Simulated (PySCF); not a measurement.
# C₉H₇NS: NMR shifts in solvents, part 2 of 2

PySCF 2.14.0. Atoms count from 0. The steps go on from the part before.

### Step 5. Nuclear shieldings: PBE0/pcSseg-1 in methanol

Job settings and geometry (Å):

```
{"job": {"kind": "nmr", "xc": "PBE0", "basis": "pcSseg-1", "solvent": "methanol", "pop": false}, "charge": 0, "multiplicity": 1}
C     -3.237186     0.184323    -0.538349
C     -2.745348     0.319137     0.757804
C     -1.372833     0.269905     0.965413
C     -0.523818     0.085551    -0.138262
C      0.932302     0.023751     0.000877
C      1.846264    -0.151986    -1.014629
C      3.187430    -0.166140    -0.555032
C      3.278988    -0.000065     0.803863
S      1.734588     0.173115     1.528500
N     -1.002015    -0.043331    -1.382389
C     -2.313525     0.005246    -1.568965
H     -4.307523     0.216513    -0.750137
H     -3.424689     0.461879     1.601671
H     -0.958520     0.373156     1.970996
H      1.524201    -0.264622    -2.049470
H      4.056490    -0.293937    -1.201678
H      4.175829     0.029522     1.421252
H     -2.659229    -0.105123    -2.603667
```

Level: GIAO PBE0/pcSseg-1 NMR shielding, non-relativistic, IEF-PCM methanol.

Output:

```text
coarse grid: 16800 points
cycle   1  E = -799.3277145016  dE =  2.112e+00  |g| = 3.890e-01  |ddm| = 4.586e+00
cycle   2  E = -799.3133225213  dE =  1.439e-02  |g| = 4.738e-01  |ddm| = 1.061e+00
cycle   3  E = -799.3672167702  dE = -5.389e-02  |g| = 7.844e-02  |ddm| = 5.344e-01
cycle   4  E = -799.3684821446  dE = -1.265e-03  |g| = 3.692e-02  |ddm| = 1.101e-01
cycle   5  E = -799.3688150082  dE = -3.329e-04  |g| = 1.137e-02  |ddm| = 4.902e-02
cycle   6  E = -799.3688450870  dE = -3.008e-05  |g| = 3.555e-03  |ddm| = 1.325e-02
cycle   7  E = -799.3688480393  dE = -2.952e-06  |g| = 1.041e-03  |ddm| = 4.226e-03
final grid: 161216 points
cycle   8  E = -799.4347090271  dE = -3.593e-05  |g| = 9.297e-03  |ddm| = 5.679e-02
cycle   9  E = -799.4346973291  dE =  1.170e-05  |g| = 1.150e-02  |ddm| = 2.225e-02
cycle  10  E = -799.4347313187  dE = -3.399e-05  |g| = 1.322e-03  |ddm| = 1.292e-02
cycle  11  E = -799.4347317837  dE = -4.651e-07  |g| = 3.387e-04  |ddm| = 1.732e-03
cycle  12  E = -799.4347318094  dE = -2.566e-08  |g| = 1.310e-04  |ddm| = 4.380e-04
cycle  13  E = -799.4347318134  dE = -3.977e-09  |g| = 3.630e-05  |ddm| = 1.482e-04
cycle  14  E = -799.4347318137  dE = -3.040e-10  |g| = 1.341e-05  |ddm| = 4.955e-05
converged SCF energy = -799.4347318137

GIAO shielding tensors (ppm)
atom      isotropic    diamagn.    paramagn.     s11        s22        s33       span
  0 C       56.130     258.107    -201.977    -55.422     47.376    176.435    231.857
  1 C       39.694     250.952    -211.259    -75.691     15.623    179.149    254.841
  2 C       59.889     256.255    -196.366    -42.503     53.620    168.550    211.052
  3 C       29.078     248.378    -219.301    -69.811     14.047    142.997    212.808
  4 C       33.344     262.757    -229.413    -34.766     26.058    108.740    143.506
  5 C       52.041     247.242    -195.201    -26.137     28.725    153.534    179.671
  6 C       50.633     254.850    -204.217    -31.349     34.888    148.361    179.710
  7 C       48.298     264.598    -216.300    -43.702     48.628    139.967    183.669
  8 S      289.657    1057.535    -767.879    164.167    290.358    414.445    250.279
  9 N      -63.058     331.807    -394.865   -339.177   -138.639    288.642    627.819
 10 C       28.843     248.802    -219.959    -80.390     22.979    143.942    224.332
 11 H       23.835      28.296      -4.461     21.256     23.806     26.444      5.188
 12 H       23.153      28.750      -5.597     19.822     23.250     26.388      6.566
 13 H       23.361      32.152      -8.791     17.813     22.151     30.120     12.307
 14 H       22.772      31.688      -8.916     18.028     24.037     26.251      8.223
 15 H       23.817      28.720      -4.903     20.522     24.044     26.885      6.362
 16 H       23.693      29.703      -6.010     20.458     24.038     26.584      6.126
 17 H       22.468      28.436      -5.968     18.113     23.308     25.981      7.868
```

Wall time 42 s (1 thread of AMD EPYC 7B13, shared host); peak memory 1.2 GiB.

Key values: δ C10 156.6, C3 156.4, C4 152.1, C1 145.8, H17 8.77, H14 8.47 ppm.

### Step 6. Shielding tensors: WP04/pcSseg-1 in chloroform

Same as in step 5 but for these lines:

```diff
@@ -1,2 +1,2 @@
-{"job": {"kind": "nmr", "xc": "PBE0", "basis": "pcSseg-1", "solvent": "methanol", "pop": false}, "charge": 0, "multiplicity": 1}
+{"job": {"kind": "nmr", "xc": "WP04", "basis": "pcSseg-1", "solvent": "chloroform", "pop": false}, "charge": 0, "multiplicity": 1}
 C     -3.237186     0.184323    -0.538349
```

With the program's defaults for keys left out, this is: GIAO WP04/pcSseg-1 NMR shielding, non-relativistic, IEF-PCM chloroform.

Output:

```text
coarse grid: 16800 points
cycle   1  E = -813.3397564790  dE =  1.845e+00  |g| = 6.857e-01  |ddm| = 4.624e+00
cycle   2  E = -813.2488406992  dE =  9.092e-02  |g| = 9.080e-01  |ddm| = 1.852e+00
cycle   3  E = -813.4485293631  dE = -1.997e-01  |g| = 2.089e-01  |ddm| = 1.167e+00
cycle   4  E = -813.4583987111  dE = -9.869e-03  |g| = 5.793e-02  |ddm| = 2.464e-01
cycle   5  E = -813.4591539064  dE = -7.552e-04  |g| = 2.209e-02  |ddm| = 8.105e-02
cycle   6  E = -813.4592677199  dE = -1.138e-04  |g| = 7.360e-03  |ddm| = 2.507e-02
cycle   7  E = -813.4592799272  dE = -1.221e-05  |g| = 2.663e-03  |ddm| = 7.892e-03
cycle   8  E = -813.4592817702  dE = -1.843e-06  |g| = 4.679e-04  |ddm| = 2.670e-03
final grid: 161216 points
cycle   9  E = -813.5565792025  dE = -6.558e-05  |g| = 8.284e-03  |ddm| = 7.473e-02
cycle  10  E = -813.5565619309  dE =  1.727e-05  |g| = 1.148e-02  |ddm| = 2.161e-02
cycle  11  E = -813.5565964777  dE = -3.455e-05  |g| = 2.262e-03  |ddm| = 1.413e-02
cycle  12  E = -813.5565978376  dE = -1.360e-06  |g| = 4.660e-04  |ddm| = 2.666e-03
cycle  13  E = -813.5565978826  dE = -4.493e-08  |g| = 2.054e-04  |ddm| = 6.622e-04
cycle  14  E = -813.5565978922  dE = -9.592e-09  |g| = 7.173e-05  |ddm| = 2.630e-04
cycle  15  E = -813.5565978933  dE = -1.125e-09  |g| = 3.087e-05  |ddm| = 9.004e-05
cycle  16  E = -813.5565978935  dE = -2.328e-10  |g| = 6.904e-06  |ddm| = 3.118e-05
converged SCF energy = -813.5565978935

GIAO shielding tensors (ppm)
atom      isotropic    diamagn.    paramagn.     s11        s22        s33       span
  0 C       45.679     257.571    -211.892    -64.236     38.076    163.198    227.433
  1 C       29.379     251.886    -222.506    -85.238      8.551    164.825    250.063
  2 C       48.505     257.738    -209.234    -53.336     42.934    155.917    209.252
  3 C       14.809     250.749    -235.939    -81.864     -1.724    128.017    209.881
  4 C       18.663     263.267    -244.605    -50.181      9.072     97.097    147.279
  5 C       38.933     248.947    -210.014    -40.172     16.535    140.434    180.606
  6 C       38.820     254.937    -216.118    -44.085     24.592    135.952    180.038
  7 C       34.513     264.024    -229.510    -58.943     35.871    126.612    185.555
  8 S      242.748    1061.952    -819.204    111.268    256.171    360.806    249.538
  9 N      -78.875     333.245    -412.120   -355.455   -151.491    270.320    625.775
 10 C       17.295     250.307    -233.012    -93.114     13.958    131.041    224.155
 11 H       24.584      28.127      -3.543     22.047     24.422     27.285      5.239
 12 H       23.956      29.119      -5.163     20.810     23.820     27.239      6.429
 13 H       24.171      33.650      -9.479     18.870     22.805     30.837     11.968
 14 H       23.424      32.986      -9.562     18.980     24.417     26.874      7.895
 15 H       24.520      28.739      -4.219     21.543     24.769     27.247      5.704
 16 H       24.353      29.542      -5.190     21.463     24.658     26.937      5.473
 17 H       23.127      28.910      -5.782     19.087     23.616     26.678      7.591
```

Wall time 44 s (1 thread of AMD EPYC 7B13, shared host); peak memory 1.2 GiB.

Key values: δ C3 158.3, C10 155.8, C4 154.5, C1 143.7, H17 8.42, H14 8.12 ppm.

### Step 7. Nuclear shieldings: wB97X-D/pcSseg-1 in chloroform

Same as in step 6 but for these lines:

```diff
@@ -1,2 +1,2 @@
-{"job": {"kind": "nmr", "xc": "WP04", "basis": "pcSseg-1", "solvent": "chloroform", "pop": false}, "charge": 0, "multiplicity": 1}
+{"job": {"kind": "nmr", "xc": "wB97X-D", "basis": "pcSseg-1", "solvent": "chloroform", "pop": false}, "charge": 0, "multiplicity": 1}
 C     -3.237186     0.184323    -0.538349
```

With the program's defaults for keys left out, this is: GIAO wB97X-D/pcSseg-1 NMR shielding, non-relativistic, IEF-PCM chloroform.

Output:

```text
coarse grid: 16800 points
cycle   1  E = -799.7734404182  dE =  2.573e+00  |g| = 3.852e-01  |ddm| = 4.478e+00
cycle   2  E = -799.7959310249  dE = -2.249e-02  |g| = 3.402e-01  |ddm| = 9.237e-01
cycle   3  E = -799.8190875725  dE = -2.316e-02  |g| = 6.216e-02  |ddm| = 3.691e-01
cycle   4  E = -799.8200833832  dE = -9.958e-04  |g| = 2.372e-02  |ddm| = 1.082e-01
cycle   5  E = -799.8202255715  dE = -1.422e-04  |g| = 7.567e-03  |ddm| = 3.511e-02
cycle   6  E = -799.8202430103  dE = -1.744e-05  |g| = 1.558e-03  |ddm| = 1.114e-02
cycle   7  E = -799.8202442315  dE = -1.221e-06  |g| = 8.273e-04  |ddm| = 3.699e-03
final grid: 161216 points
cycle   8  E = -799.8901875888  dE = -2.333e-04  |g| = 5.208e-03  |ddm| = 6.900e-02
cycle   9  E = -799.8901912048  dE = -3.616e-06  |g| = 3.831e-03  |ddm| = 1.098e-02
cycle  10  E = -799.8901939863  dE = -2.781e-06  |g| = 1.022e-03  |ddm| = 4.563e-03
cycle  11  E = -799.8901942190  dE = -2.328e-07  |g| = 3.633e-04  |ddm| = 1.556e-03
cycle  12  E = -799.8901942532  dE = -3.422e-08  |g| = 9.937e-05  |ddm| = 5.677e-04
cycle  13  E = -799.8901942571  dE = -3.864e-09  |g| = 2.932e-05  |ddm| = 1.846e-04
cycle  14  E = -799.8901942577  dE = -6.523e-10  |g| = 1.460e-05  |ddm| = 8.266e-05
converged SCF energy = -799.8901942577

GIAO shielding tensors (ppm)
atom      isotropic    diamagn.    paramagn.     s11        s22        s33       span
  0 C       55.976     258.913    -202.937    -57.800     49.325    176.402    234.201
  1 C       38.834     251.870    -213.036    -79.081     16.361    179.222    258.302
  2 C       59.975     257.415    -197.439    -44.421     55.474    168.874    213.295
  3 C       26.985     248.923    -221.938    -76.198     13.800    143.353    219.551
  4 C       31.853     263.108    -231.255    -40.816     26.733    109.641    150.457
  5 C       50.280     248.207    -197.927    -30.935     28.253    153.521    184.456
  6 C       50.148     255.629    -205.481    -34.934     36.397    148.981    183.914
  7 C       47.303     264.944    -217.641    -48.138     49.266    140.780    188.917
  8 S      287.549    1058.152    -770.603    154.884    300.276    407.488    252.605
  9 N      -68.550     331.670    -400.220   -349.498   -146.314    290.161    639.659
 10 C       27.673     248.972    -221.299    -84.227     22.793    144.453    228.680
 11 H       24.021      28.284      -4.262     21.419     23.949     26.696      5.277
 12 H       23.335      28.874      -5.539     20.042     23.378     26.586      6.544
 13 H       23.558      32.590      -9.032     18.022     22.283     30.370     12.348
 14 H       22.848      31.897      -9.049     18.082     24.040     26.422      8.340
 15 H       24.024      28.660      -4.636     20.763     24.170     27.138      6.374
 16 H       23.904      29.559      -5.655     20.750     24.263     26.698      5.947
 17 H       22.581      28.596      -6.015     18.239     23.333     26.172      7.932
```

Run time: 60 s. Hardware: 1 thread of AMD EPYC 7B13, shared host; peak memory 1.3 GiB.

Key values: δ C3 158.3, C10 157.6, C4 153.4, C1 146.4, H17 8.78, H14 8.51 ppm.

### Step 8. Run by run: NMR shifts

Shifts (ppm) of some atoms, chosen among heavy atoms and hydrogens apart, with basis size and wall time:

```csv
run,C4,C1,C7,H12,H13,S8,N9,functions,time
PBE0/pcSseg-1 in acetone,152.1,145.6,137.0,8.07,7.87,205,332.0,229,51 s
PBE0/pcSseg-1 in chloroform,151.9,144.6,136.0,7.96,7.77,204,335.1,229,42 s
PBE0/pcSseg-1 in methanol,152.1,145.8,137.2,8.09,7.88,206,331.6,229,42 s
WP04/pcSseg-1 in chloroform,154.5,143.7,138.6,7.59,7.38,219,328.5,229,44 s
wB97X-D/pcSseg-1 in chloroform,153.4,146.4,138.0,8.03,7.80,206,334.8,229,60 s
```

### Step 9. Outcome

What follows sums up all 2 parts.

| quantity | value |
| --- | --- |
| point group | Cs |
| rotational constants (main isotopes) | 2.83, 0.62, 0.51 GHz |
| 13C shifts against TMS (PBE0/pcSseg-1, acetone) | 156.6, 156.4, 152.1, 145.6, 137.0, 134.8, 133.5, 129.2, 125.5 ppm |
| 1H shifts against TMS (PBE0/pcSseg-1, acetone) | 8.77, 8.47, 8.07, 7.87, 7.53, 7.41, 7.39 ppm |
| 33S shifts against CS2 (PBE0/pcSseg-1, acetone) | 205 ppm |
| 15N shifts against NH3 (PBE0/pcSseg-1, acetone) | 332.0 ppm |
| range of the shift of N9 (PBE0/pcSseg-1 runs) | 331.6 to 335.1 ppm |

What this shows: Over 7 steps the energy fell by 0.212 eV; of the close pairs, C3–C4 changed most, 1.410 to 1.464 Å. No frequency check was run at this level, so the end point may be a saddle. At PBE0/pcSseg-1: The widest tensor belongs to N9: span 629 ppm, with a paramagnetic part of -395 ppm. NICS(1)zz of -24 ppm above the planar ring from C0 marks a diatropic (aromatic) ring current. NICS(1)zz of -23 ppm above the planar ring from C4 marks a diatropic (aromatic) ring current. At one level, PBE0/pcSseg-1: Across the 3 runs the shift of N9 moves most, between 331.6 (PBE0/pcSseg-1 in methanol) and 335.1 ppm (PBE0/pcSseg-1 in chloroform).
